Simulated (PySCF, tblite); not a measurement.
# C₇H₁₀B₂: geometry, infrared bands and NMR shifts

Wanted: the infrared bands and NMR shifts of C₇H₁₀B₂ (`CC#CBCBC#CC`), by calculation.

The runs use tblite 0.8.0 and PySCF 2.14.0, with density-fitted response routines of our own; the level of theory stands in each step. All values are computed, except where a source is named. Atoms count from 0, in the outputs and in this text.

## Step 1: The starting structure

19 atoms, charge 0, multiplicity 1; geometry from: force field or distance geometry start.

Bonds of the start (Å): C0–C1 1.48, C1–C2 1.20, C2–B3 1.56, B3–C4 1.61, C4–B5 1.60, B5–C6 1.54, C6–C7 1.20, C7–C8 1.48, C0–H9 1.10, C0–H10 1.09, C0–H11 1.09, B3–H12 1.17, C4–H13 1.11, C4–H14 1.10, B5–H15 1.19, C8–H16 1.10, C8–H17 1.12, C8–H18 1.12.

## Step 2: Optimising the geometry with GFN2-xTB

Job settings and geometry (Å):

```
{"job": {"kind": "relax", "xc": "GFN2-xTB", "basis": "xTB"}, "charge": 0, "multiplicity": 1}
C      5.071800     0.477900    -0.475900
C      3.602300     0.560400    -0.334100
C      2.414800     0.595400    -0.196700
B      0.861300     0.669800    -0.025000
C      0.108300    -0.739900     0.194000
B     -1.076600    -0.935900    -0.858800
C     -2.501900    -0.495800    -0.485600
C     -3.621200    -0.162300    -0.200100
C     -5.011900     0.230400     0.116500
H      5.441400    -0.550800    -0.358400
H      5.538200     1.130000     0.267800
H      5.297700     0.795800    -1.492600
H      0.265800     1.550400    -0.509800
H      0.866900    -1.534600     0.007100
H     -0.238300    -0.794700     1.231800
H     -0.890600    -1.767900    -1.685500
H     -5.697800    -0.628100     0.108700
H     -5.058500     0.618300     1.168400
H     -5.381300     0.990900    -0.617600
```

The run is started by

```bash
$ OMP_NUM_THREADS=1 python probes_run.py task.json out
```

The driver reads the jobs from task.json and runs them one after another.

The program printed:

```text
step      E/eV     max force
  0    -609.52473    2.812
  1    -609.50593    5.384
  2    -609.76188    1.115
  3    -609.84493    1.185
  4    -609.88415    2.420
  5    -609.91724    0.863
  6    -609.93534    0.355
  7    -609.95271    0.419
  8    -609.96899    0.606
  9    -609.98299    0.444
 10    -609.99449    0.248
 11    -610.00332    0.240
 12    -610.00931    0.257
 13    -610.01310    0.182
 14    -610.01540    0.112
 15    -610.01702    0.105
 16    -610.01859    0.131
 17    -610.02053    0.149
 18    -610.02296    0.125
 19    -610.02544    0.120
 20    -610.02743    0.119
 21    -610.02893    0.081
 22    -610.03028    0.087
 23    -610.03163    0.086
 24    -610.03280    0.079
 25    -610.03374    0.081
 26    -610.03460    0.071
 27    -610.03556    0.090
 28    -610.03657    0.094
 29    -610.03749    0.068
 30    -610.03818    0.067
 31    -610.03870    0.054
 32    -610.03916    0.066
 33    -610.03962    0.052
 34    -610.04003    0.042
 35    -610.04031    0.031
 36    -610.04049    0.030
 37    -610.04063    0.029
 38    -610.04082    0.031
 39    -610.04108    0.047
 40    -610.04140    0.048
 41    -610.04173    0.039
 42    -610.04199    0.041
 43    -610.04222    0.035
 44    -610.04244    0.042
 45    -610.04266    0.036
 46    -610.04285    0.033
 47    -610.04301    0.027
 48    -610.04314    0.031
 49    -610.04333    0.038
 50    -610.04368    0.062
 51    -610.04427    0.086
 52    -610.04505    0.081
 53    -610.04569    0.046
 54    -610.04606    0.040
 55    -610.04631    0.035
 56    -610.04652    0.042
 57    -610.04670    0.032
 58    -610.04682    0.024
 59    -610.04691    0.022
 60    -610.04701    0.033
 61    -610.04714    0.038
 62    -610.04728    0.029
 63    -610.04737    0.023
 64    -610.04743    0.024
 65    -610.04751    0.027
 66    -610.04764    0.038
 67    -610.04787    0.043
 68    -610.04816    0.037
 69    -610.04849    0.043
 70    -610.04891    0.057
 71    -610.04957    0.080
 72    -610.05062    0.093
 73    -610.05197    0.111
 74    -610.05343    0.099
 75    -610.05467    0.060
 76    -610.05546    0.057
 77    -610.05625    0.103
 78    -610.05722    0.132
 79    -610.05825    0.108
 80    -610.05892    0.117
 81    -610.05924    0.062
 82    -610.05960    0.047
 83    -610.06003    0.031
 84    -610.06050    0.066
 85    -610.06094    0.078
 86    -610.06148    0.082
 87    -610.06214    0.108
 88    -610.06295    0.154
 89    -610.06422    0.136
 90    -610.06594    0.238
 91    -610.06710    0.195
 92    -610.06858    0.064
 93    -610.06967    0.140
 94    -610.07059    0.059
 95    -610.07126    0.069
 96    -610.07180    0.075
 97    -610.07229    0.091
 98    -610.07282    0.068
 99    -610.07326    0.071
100    -610.07365    0.042
101    -610.07408    0.085
102    -610.07426    0.042
103    -610.07452    0.044
104    -610.07467    0.047
105    -610.07488    0.039
106    -610.07513    0.041
107    -610.07538    0.031
108    -610.07552    0.137
109    -610.07573    0.035
110    -610.07592    0.042
111    -610.07625    0.084
112    -610.07654    0.047
113    -610.07676    0.043
114    -610.07709    0.043
115    -610.07728    0.036
116    -610.07739    0.026
117    -610.07748    0.039
118    -610.07758    0.036
119    -610.07773    0.029
120    -610.07784    0.025
121    -610.07796    0.018
122    -610.07806    0.022
123    -610.07818    0.020
124    -610.07829    0.024
125    -610.07838    0.021
126    -610.07846    0.022
127    -610.07853    0.034
128    -610.07859    0.025
129    -610.07864    0.016
130    -610.07870    0.021
131    -610.07877    0.028
132    -610.07883    0.028
133    -610.07888    0.021
134    -610.07891    0.012
135    -610.07894    0.016
136    -610.07897    0.021
137    -610.07900    0.022
138    -610.07904    0.016
139    -610.07908    0.016
140    -610.07912    0.015
141    -610.07915    0.012
142    -610.07918    0.010
```

Step by step: (not every step is listed) (the energy doesn't fall at every step)

| step | energy from step 0 (eV) | largest force (eV/Å) |
| --- | --- | --- |
| 0 | 0.0000 | 2.8117 |
| 1 | 0.0188 | 5.3835 |
| 2 | -0.2372 | 1.1154 |
| 3 | -0.3202 | 1.1849 |
| 4 | -0.3594 | 2.4195 |
| 5 | -0.3925 | 0.8632 |
| 6 | -0.4106 | 0.3555 |
| 7 | -0.4280 | 0.4185 |
| 8 | -0.4443 | 0.6057 |
| 20 | -0.5027 | 0.1185 |
| 32 | -0.5144 | 0.0660 |
| 44 | -0.5177 | 0.0417 |
| 56 | -0.5218 | 0.0416 |
| 68 | -0.5234 | 0.0372 |
| 80 | -0.5342 | 0.1167 |
| 92 | -0.5439 | 0.0645 |
| 104 | -0.5499 | 0.0470 |
| 116 | -0.5527 | 0.0257 |
| 128 | -0.5539 | 0.0253 |
| 137 | -0.5543 | 0.0225 |
| 138 | -0.5543 | 0.0158 |
| 139 | -0.5543 | 0.0163 |
| 140 | -0.5544 | 0.0147 |
| 141 | -0.5544 | 0.0117 |
| 142 | -0.5544 | 0.0097 |

Distances of close pairs at the start and the end, largest changes first:

| bond | before (Å) | after (Å) | change (Å) |
| --- | --- | --- | --- |
| C2–B3 | 1.565 | 1.499 | -0.066 |
| B5–C6 | 1.538 | 1.499 | -0.039 |
| B3–C4 | 1.613 | 1.578 | -0.035 |
| C7–C8 | 1.479 | 1.445 | -0.034 |
| C0–C1 | 1.479 | 1.445 | -0.033 |
| C8–H17 | 1.122 | 1.090 | -0.032 |
| C8–H18 | 1.120 | 1.090 | -0.029 |
| C4–H13 | 1.114 | 1.089 | -0.025 |

The next job starts from the end point, and lists it.

## Step 3: Infrared spectrum with GFN2-xTB

Job settings and geometry (Å):

```
{"job": {"kind": "ir", "xc": "GFN2-xTB", "basis": "xTB"}, "charge": 0, "multiplicity": 1}
C      4.621894     0.560635    -1.038945
C      3.316917     0.508826    -0.420278
C      2.222072     0.471745     0.091934
B      0.870338     0.406462     0.736204
C      0.093593    -0.966548     0.789514
B     -0.796277    -1.001624    -0.513975
C     -2.210560    -0.507078    -0.466558
C     -3.354176    -0.117437    -0.415128
C     -4.720659     0.349767    -0.361875
H      5.063724    -0.435333    -1.083746
H      5.280637     1.219363    -0.472202
H      4.527869     0.949789    -2.053314
H      0.389924     1.382486     1.178782
H      0.792735    -1.801993     0.785898
H     -0.527445    -1.014249     1.683189
H     -0.352558    -1.396300    -1.527338
H     -5.400555    -0.496826    -0.462257
H     -4.917666     0.853106     0.585077
H     -4.909611     1.044460    -1.180697
```

The program printed:

```text
mode    cm-1     km/mol
  1     -27.9      0.21
  2      22.1      0.58
  3      23.1      0.54
  4      30.6      1.66
  5      83.1      0.59
  6     129.6      1.37
  7     152.2      0.71
  8     183.1      0.48
  9     232.7      1.87
 10     283.9      0.52
 11     289.0      2.30
 12     355.9      0.13
 13     357.4      0.05
 14     398.4      0.44
 15     440.6      3.06
 16     650.8     17.43
 17     692.4     64.77
 18     716.6     23.90
 19     738.5     52.88
 20     872.0     26.74
 21     893.7     19.50
 22     976.0    210.01
 23    1005.6      8.27
 24    1006.1     11.83
 25    1010.4     45.90
 26    1024.3     40.31
 27    1036.2      5.86
 28    1056.1    296.46
 29    1073.2    214.51
 30    1081.6     28.17
 31    1245.1    192.99
 32    1260.2     30.77
 33    1384.2      0.78
 34    1384.4      0.16
 35    1450.7      6.78
 36    1450.7      7.13
 37    1453.7      6.60
 38    1454.0      6.64
 39    1469.3      4.29
 40    2304.4    529.40
 41    2308.8     35.34
 42    2598.0    107.18
 43    2599.0    184.83
 44    2991.5     23.85
 45    2993.8     22.15
 46    2994.9     22.42
 47    2995.2     11.68
 48    2995.7     21.48
 49    2995.9     75.09
 50    3003.2     40.16
 51    3004.5     28.93
```

Which atoms move in the most intense modes:

| cm⁻¹ | km/mol | atoms |
| --- | --- | --- |
| 976 | 210.0 | C4 45 %, B5 15 %, B3 14 % |
| 1056 | 296.5 | H12 20 %, H15 18 % |
| 1073 | 214.5 | H13 53 %, H14 25 % |
| 1245 | 193.0 | B5 21 %, B3 20 % |
| 2304 | 529.4 | C1 27 %, C7 25 %, C2 24 %, C6 23 % |
| 2598 | 107.2 | H15 90 % |
| 2599 | 184.8 | H12 90 % |
| 2996 | 75.1 | H14 49 %, H13 26 % |

## Step 4: Shielding tensors: PBE0/pcSseg-1

Settings changed since step 3:

```diff
@@ -1,2 +1,2 @@
-{"job": {"kind": "ir", "xc": "GFN2-xTB", "basis": "xTB"}, "charge": 0, "multiplicity": 1}
+{"job": {"kind": "nmr", "xc": "PBE0", "basis": "pcSseg-1"}, "charge": 0, "multiplicity": 1}
 C      4.621894     0.560635    -1.038945
```

With the program's defaults for keys left out, this is: GIAO PBE0/pcSseg-1 NMR shielding, non-relativistic, gas phase.

The program printed:

```text
coarse grid: 15976 points
cycle   1  E = -321.7692967792  dE =  9.955e-01  |g| = 5.505e-01  |ddm| = 4.268e+00
cycle   2  E = -321.7075008637  dE =  6.180e-02  |g| = 7.324e-01  |ddm| = 1.238e+00
cycle   3  E = -321.8355402057  dE = -1.280e-01  |g| = 2.664e-01  |ddm| = 7.548e-01
cycle   4  E = -321.8541401239  dE = -1.860e-02  |g| = 3.233e-02  |ddm| = 2.279e-01
cycle   5  E = -321.8544127330  dE = -2.726e-04  |g| = 8.360e-03  |ddm| = 4.443e-02
cycle   6  E = -321.8544303160  dE = -1.758e-05  |g| = 2.399e-03  |ddm| = 9.963e-03
cycle   7  E = -321.8544317696  dE = -1.454e-06  |g| = 4.707e-04  |ddm| = 2.408e-03
final grid: 154592 points
cycle   8  E = -321.9060349366  dE = -4.174e-05  |g| = 7.710e-03  |ddm| = 4.312e-02
cycle   9  E = -321.9060342806  dE =  6.560e-07  |g| = 8.049e-03  |ddm| = 1.465e-02
cycle  10  E = -321.9060500144  dE = -1.573e-05  |g| = 1.768e-03  |ddm| = 6.874e-03
cycle  11  E = -321.9060508071  dE = -7.926e-07  |g| = 3.567e-04  |ddm| = 1.494e-03
cycle  12  E = -321.9060508369  dE = -2.984e-08  |g| = 1.083e-04  |ddm| = 3.885e-04
cycle  13  E = -321.9060508400  dE = -3.105e-09  |g| = 2.195e-05  |ddm| = 1.441e-04
cycle  14  E = -321.9060508401  dE = -1.336e-10  |g| = 7.197e-06  |ddm| = 2.612e-05
converged SCF energy = -321.9060508401

GIAO shielding tensors (ppm)
atom      isotropic    diamagn.    paramagn.     s11        s22        s33       span
  0 C      178.716     252.494     -73.778    171.949    173.345    190.854     18.905
  1 C       38.293     278.586    -240.293    -21.089     10.214    125.754    146.843
  2 C       85.008     254.993    -169.986    -10.834     -6.662    272.519    283.353
  3 B       35.453     196.726    -161.273    -34.046     12.110    128.295    162.341
  4 C      126.504     257.957    -131.453     33.410    154.695    191.408    157.998
  5 B       35.394     196.315    -160.921    -34.007     12.009    128.180    162.186
  6 C       85.016     254.741    -169.726    -10.893     -6.624    272.564    283.458
  7 C       38.425     278.421    -239.996    -21.110     10.309    126.076    147.185
  8 C      178.759     252.463     -73.704    171.948    173.386    190.943     18.995
  9 H       29.234      28.346       0.888     24.445     27.785     35.473     11.028
 10 H       29.275      25.418       3.856     24.595     27.504     35.725     11.130
 11 H       29.279      29.687      -0.408     24.972     27.503     35.362     10.391
 12 H       25.157      32.284      -7.127     21.405     25.731     28.334      6.930
 13 H       28.350      32.662      -4.312     25.893     28.088     31.069      5.176
 14 H       28.323      33.035      -4.711     25.938     28.062     30.969      5.031
 15 H       25.147      31.918      -6.771     21.351     25.713     28.378      7.028
 16 H       29.274      24.914       4.360     24.917     27.414     35.492     10.575
 17 H       29.245      30.043      -0.797     24.365     27.856     35.514     11.149
 18 H       29.288      28.411       0.876     24.754     27.515     35.596     10.842
```

Run time: 78 s. Hardware: 1 thread of Arm Neoverse N1, shared host; peak memory 0.89 GiB.

Shifts follow as δ = σ(reference) − σ, with reference shieldings (ppm) from runs at the same level and on the same kind of geometry: ¹H TMS 31.72, ¹³C TMS 186.9, ¹¹B BF3·OEt2 100.1. The references are single molecules in the gas phase. Atoms listed in one row are averaged.

| atoms | environment | σ (ppm) | δ (ppm) | δ scaled to CDCl3 |
| --- | --- | --- | --- | --- |
| C1, C7 | alkyne carbon | 38.4 | 148.6 | 143.1 |
| C2, C6 | alkyne carbon | 85.0 | 101.9 | 97.6 |
| C4 | sp3 CH2 bonded to 2 B | 126.5 | 60.4 | 57.1 |
| C0, C8 | propargylic methyl carbon | 178.7 | 8.2 | 6.1 |
| H12, H15 | hydrogen on a boron bonded to 2 C | 25.15 | 6.56 | – |
| H13, H14 | hydrogen on an sp3 CH2 bonded to 2 B | 28.34 | 3.38 | 3.29 |
| H9, H10, H11, H16, H17, H18 | hydrogen on a propargylic methyl carbon | 29.27 | 2.45 | 2.42 |
| B3, B5 | boron bonded to 2 C, H | 35.4 | 64.6 | – |

The scaled column applies a straight-line fit of computed shieldings to shifts measured in CDCl3 (root-mean-square error 0.16 ppm for H, 1.9 ppm for C).

Charges from the same density, by scheme (e):

| atoms | Mulliken | IAO | Hirshfeld | ESP fit |
| --- | --- | --- | --- | --- |
| C0, C8 | -0.17 | -0.44 | -0.09 | -0.57 |
| C1, C7 | -0.25 | 0.02 | -0.01 | 0.37 |
| C2, C6 | -0.19 | -0.17 | -0.14 | -0.70 |
| B3, B5 | 0.28 | 0.15 | 0.16 | 0.72 |
| C4 | -0.59 | -0.53 | -0.20 | -0.73 |

Mayer bond orders: C0–C1 1.19, C1–C2 2.49, C2–B3 1.14, B3–C4 0.97, C4–B5 0.98, B5–C6 1.14, C6–C7 2.49, C7–C8 1.19.

Orbitals, density, ELF and potential are computed afterwards from the orbital file.

Frontier orbitals at PBE0/pcSseg-1, with the share of their density that lies nearest to each atom:

| orbital | energy (eV) | lies on |
| --- | --- | --- |
| HOMO | -7.15 | C1, C7 about 19 % each; C2, C6 about 15 % each; C4 8 % |
| LUMO | -2.07 | B3, B5 about 24 % each; C1, C7 about 11 % each |

ELF in a plane through or near 6 of the atoms.

Ten even steps from '0' (0.00) to '9' (1.00):
```
0000000000000000000000000000
0000000000000000000000000000
0000000000000000000000000000
0000000000000000000000000000
0000078100000000000002200000
0000699600000000001006820000
0000599500000000133206710000
0000278213310001357643431000
0000575345410012668764898000
0002998466510122927565999100
0004997266400335926852999000
0001994155201581777740584000
0000230022005688355420010000
0000000000079964101100000000
0000000000099942000000000000
0000000000079710000000000000
0000000000014100000000000000
0000000000000000000000000000
0000000000000000000000000000
0000000000000000000000000000
```
The map spans 16.0 Å across and 9.3 Å up, centred on the molecule. Atoms in the plane (x, y in Å): B5 (0.8, -0.4), C6 (2.2, 0.0), H9 (-5.1, 0.0), H11 (-4.7, 1.7), H13 (-0.7, -2.0), H16 (5.4, 0.2).

log10 of the density (e/Å³) in the same plane.

Ten even steps from ' ' (-4.0) to '@' (0.8):
```
                                                        
                                                        
          ....                                          
        ..::::::                        ..::::..        
      ..--====--::              ......::::----::..      
    ..--==****++--::::........::------====++++==::..    
    ..--++##%%**====----::::::--====++++++****++--..    
    ::==**##%%**++++====----==++++****##**####**==::    
    ::==**%%%%##****++====++++**####%%%%########++--..  
    ::==##%%%%####****++==++**##%%@@%%%%%%##%%%%++--..  
    ::==**%%##********++++**##@@%%@@%%%%##**##**++--    
    ..--++**++++++++++++**##%%%%########**++++++==::    
    ..::==========++==++##%%%%##******++++==----::..    
        ..::::------==**%%%%##**++======--::....        
              ..::::--**%%%%##**==----::::..            
                  ..::==****++==--::..                  
                    ..--======--::..                    
                      ::::--::::..                      
                                                        
                                                        
```
The map spans 16.0 Å across and 9.3 Å up, centred on the molecule. Atoms in the plane (x, y in Å): B5 (0.8, -0.4), C6 (2.2, 0.0), H9 (-5.1, 0.0), H11 (-4.7, 1.7), H13 (-0.7, -2.0), H16 (5.4, 0.2).

On the surface of density 0.002 e/bohr³ the electrostatic potential runs from -0.92 V near C6 to 0.98 V near H16.

## Step 5: Results

| quantity | value |
| --- | --- |
| strongest single infrared mode (GFN2-xTB) | 2304 cm⁻¹, 529 km/mol |
| zero-point energy (GFN2-xTB) | 90.3 kcal/mol |
| ¹³C shifts against TMS (PBE0/pcSseg-1, means over atoms taken as alike) | 148.6, 101.9, 60.4, 8.2 ppm |
| ¹H shifts against TMS (PBE0/pcSseg-1, means over atoms taken as alike) | 6.56, 3.38, 2.45 ppm |
| ¹¹B shifts against BF3·OEt2 (PBE0/pcSseg-1, means over atoms taken as alike) | 64.6 ppm |
| surface potential, least and greatest | -0.92 V and 0.98 V |

What this shows: Over 142 steps the energy fell by 0.554 eV; of the close pairs, C2–B3 changed most, 1.565 to 1.499 Å. The lowest mode is imaginary (28i cm⁻¹), so the xTB geometry is not a minimum. The strongest single mode, at 2304 cm⁻¹, has its largest shares on C1, C7, C2 and C6 (the list is cut at 4 atoms). GFN2-xTB is a fitted tight-binding method: band positions and strengths are rough. Its intensities can rank the bands wrongly. At PBE0/pcSseg-1: Shielding is most anisotropic at C2, C6 (span 283 ppm, paramagnetic term -170 ppm). At PBE0/pcSseg-1, counted by nearest atom on the grid, the HOMO lies on C1, C7 about 19 % each; C2, C6 about 15 % each, the LUMO on B3, B5 about 24 % each; C1, C7 about 11 % each.
